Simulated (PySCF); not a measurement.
# C2H8N2Si (SMILES C=N[SiH](C)N) at 3 levels

We compute a comparison of 3 runs (HF/def2-SVP, PBE0/6-31G, PBE0/def2-SVP) of C2H8N2Si. 

Program for the calculation: PySCF 2.14.0.

## (1) The system as given

C2H8N2Si: 13 atoms, total charge 0, spin state singlet. SMILES: `C=N[SiH](C)N`. The coordinates come from a GFN2-xTB relaxation. This is one conformer, not always the lowest.

Bond lengths: C1–N2 1.246 Å, N2–Si3 1.732 Å, Si3–C4 1.903 Å, Si3–N5 1.734 Å, C1–H6 1.088 Å, C1–H7 1.095 Å, Si3–H8 1.462 Å, C4–H9 1.087 Å, C4–H10 1.086 Å, C4–H11 1.084 Å, N5–H12 1.008 Å, N5–H13 1.007 Å. Some angles: C1–N2–Si3 132.1°, N2–Si3–C4 104.4°, N2–Si3–N5 113.1°, C4–Si3–N5 115.3°, N2–C1–H6 119.4°, N2–C1–H7 125.0°, N2–Si3–H8 105.8°, C4–Si3–H8 112.2°, N5–Si3–H8 105.8°, Si3–C4–H9 112.2°.

## (2) Energy and gradient at HF/def2-SVP (run 1)

Contents of mol.xyz:

```xyz
13

C     -2.201390     0.523230     0.560960
N     -1.406560    -0.328660     0.119920
Si     0.307500    -0.511770     0.286020
C      0.935470    -0.720840    -1.497750
N      1.044170     0.774210     1.185830
H     -3.260890     0.433700     0.332470
H     -1.921620     1.381740     1.179930
H      0.503000    -1.719800     1.085380
H      0.774320     0.171080    -2.097460
H      2.000110    -0.934850    -1.504590
H      0.431330    -1.543320    -1.992920
H      0.757090     1.720870     0.993150
H      2.037470     0.754420     1.349060
```

Contents of input.py:

```python
from pyscf import gto, scf

mol = gto.M(
    atom='mol.xyz',
    charge=0,
    verbose=4,
    max_memory=1860,
    basis='def2-svp',
)

mf = scf.RHF(mol)
mf.conv_tol = 1e-10
mf.kernel()
if not mf.converged:
    mf = mf.newton().run(mf.mo_coeff, mf.mo_occ)

etot = mf.e_tot
print('Final energy', etot)
grad = mf.nuc_grad_method().kernel()
mf.analyze()
```

Command:

```bash
OMP_NUM_THREADS=1 python input.py
```

The program printed:

```text
PySCF version 2.14.0

[... 101 lines left out ...]
MO #9   energy= -4.23742532727938  occ= 2
[... 20 lines left out ...]
MO #30  energy= 0.245487191918653  occ= 0
[... 20 lines left out ...]
MO #51  energy= 0.846734964635577  occ= 0
[... 20 lines left out ...]
MO #72  energy= 1.50875357880151   occ= 0
[... 20 lines left out ...]
MO #93  energy= 2.43342782155954   occ= 0
[... 20 lines left out ...]
MO #114 energy= 3.7314659597805    occ= 0
[... 130 lines left out ...]
Dipole moment(X, Y, Z, Debye):  0.70966,  2.25446,  0.08229
```

Wall time 38 s (1 thread of Intel Xeon at 2.50GHz (Skylake/Cascade Lake), shared host); peak memory 0.28 GiB.

## (3) Energy and gradient at PBE0/6-31G (run 2)

Contents of job.py:

```python
import pyscf.grad
from pyscf import gto, dft

mol = gto.Mole()
mol.atom = [
    ('C', (-2.201390, 0.523230, 0.560960)),
    ('N', (-1.406560, -0.328660, 0.119920)),
    ('Si', (0.307500, -0.511770, 0.286020)),
    ('C', (0.935470, -0.720840, -1.497750)),
    ('N', (1.044170, 0.774210, 1.185830)),
    ('H', (-3.260890, 0.433700, 0.332470)),
    ('H', (-1.921620, 1.381740, 1.179930)),
    ('H', (0.503000, -1.719800, 1.085380)),
    ('H', (0.774320, 0.171080, -2.097460)),
    ('H', (2.000110, -0.934850, -1.504590)),
    ('H', (0.431330, -1.543320, -1.992920)),
    ('H', (0.757090, 1.720870, 0.993150)),
    ('H', (2.037470, 0.754420, 1.349060)),
]
mol.spin = 0
mol.max_memory = 1860
mol.verbose = 4
mol.basis = '6-31g'
mol.build()

myscf = dft.RKS(mol)
myscf.xc = 'pbe0'
myscf.conv_tol = 1e-10
myscf.grids.level = 5
myscf.kernel()
if not myscf.converged:
    myscf = myscf.newton().run(myscf.mo_coeff, myscf.mo_occ)

e_tot = myscf.e_tot
print('Final energy', e_tot)
grad = myscf.Gradients().kernel()
myscf.analyze()
```

Command:

```bash
OMP_NUM_THREADS=1 python job.py
```

The program printed:

```text
PySCF version 2.14.0

[... 102 lines left out ...]
DFT Exchange-Correlation Energy =      -48.295794699108356
[... 14 lines left out ...]
MO #13  energy= -0.638876315013979 occ= 2
[... 12 lines left out ...]
MO #26  energy= 0.0620041515702137 occ= 0
[... 12 lines left out ...]
MO #39  energy= 0.346372717328742  occ= 0
[... 12 lines left out ...]
MO #52  energy= 0.924216015284348  occ= 0
[... 12 lines left out ...]
MO #65  energy= 1.46243559558371   occ= 0
[... 81 lines left out ...]
Dipole moment(X, Y, Z, Debye):  1.25537,  2.12342, -0.30874
```

Wall time 69 s (1 thread of Intel Xeon at 2.50GHz (Skylake/Cascade Lake), shared host); peak memory 0.68 GiB.

## (4) Energy and gradient at PBE0/def2-SVP (run 3)

Contents of run.py:

```python
# C=N[SiH](C)N
from pyscf import gto, dft

mol = gto.M(
    atom='''
C   -2.201390   0.523230   0.560960
N   -1.406560  -0.328660   0.119920
Si   0.307500  -0.511770   0.286020
C    0.935470  -0.720840  -1.497750
N    1.044170   0.774210   1.185830
H   -3.260890   0.433700   0.332470
H   -1.921620   1.381740   1.179930
H    0.503000  -1.719800   1.085380
H    0.774320   0.171080  -2.097460
H    2.000110  -0.934850  -1.504590
H    0.431330  -1.543320  -1.992920
H    0.757090   1.720870   0.993150
H    2.037470   0.754420   1.349060
''',
    verbose=3,
    basis='def2-svp',
    max_memory=1860,
)

mf = dft.RKS(mol)
mf.xc = 'pbe0'
mf.grids.level = 5
mf.conv_tol = 1e-10
mf.kernel()
if not mf.converged:
    mf = mf.newton().run(mf.mo_coeff, mf.mo_occ)

energy = mf.e_tot
print(f'total energy: {energy:.8f} hartree')
grad = mf.nuc_grad_method().kernel()
mf.analyze()
```

Command:

```bash
OMP_NUM_THREADS=1 python run.py
```

The program printed:

```text
converged SCF energy = -479.464042258628
[... 23 lines left out ...]
MO #14  energy= -0.533915827112186 occ= 2
[... 19 lines left out ...]
MO #34  energy= 0.170945933928503  occ= 0
[... 19 lines left out ...]
MO #54  energy= 0.695068643201329  occ= 0
[... 19 lines left out ...]
MO #74  energy= 1.37196575673355   occ= 0
[... 19 lines left out ...]
MO #94  energy= 2.16600871575388   occ= 0
[... 19 lines left out ...]
MO #114 energy= 3.36436139897839   occ= 0
[... 14 lines left out ...]
Dipole moment(X, Y, Z, Debye):  0.89203,  2.00887, -0.04365
```

It took 2.2 min on 1 thread of Intel Xeon at 2.50GHz (Skylake/Cascade Lake), shared host; peak memory 1.2 GiB.

## (5) All runs side by side

```csv
run,level,integration grid,energy (Eh),dipole moment (D),HOMO energy (eV),LUMO energy (eV),wall time
1,HF/def2-SVP,–,-478.023359,2.36,-10.38,3.80,38 s
2,PBE0/6-31G,5,-479.570337,2.49,-6.50,-0.24,69 s
3,PBE0/def2-SVP,5,-479.464042,2.20,-6.72,-0.43,2.2 min
```

## (6) Outcome

```
                       quantity          value
            run 3: total energy  -479.46404 Eh
           run 3: dipole moment         2.20 D
             run 3: HOMO energy       -6.72 eV
             run 3: LUMO energy       -0.43 eV
           run 3: HOMO–LUMO gap        6.29 eV
run 3: largest force on an atom     0.911 eV/Å
```

The dipole moment (its size) runs from 2.20 D (PBE0/def2-SVP) to 2.49 D (PBE0/6-31G). The HOMO–LUMO gap runs from 6.26 eV (PBE0/6-31G) to 14.18 eV (HF/def2-SVP). The two ends differ in method and basis. All runs together took 4 min, the longest 2.2 min.
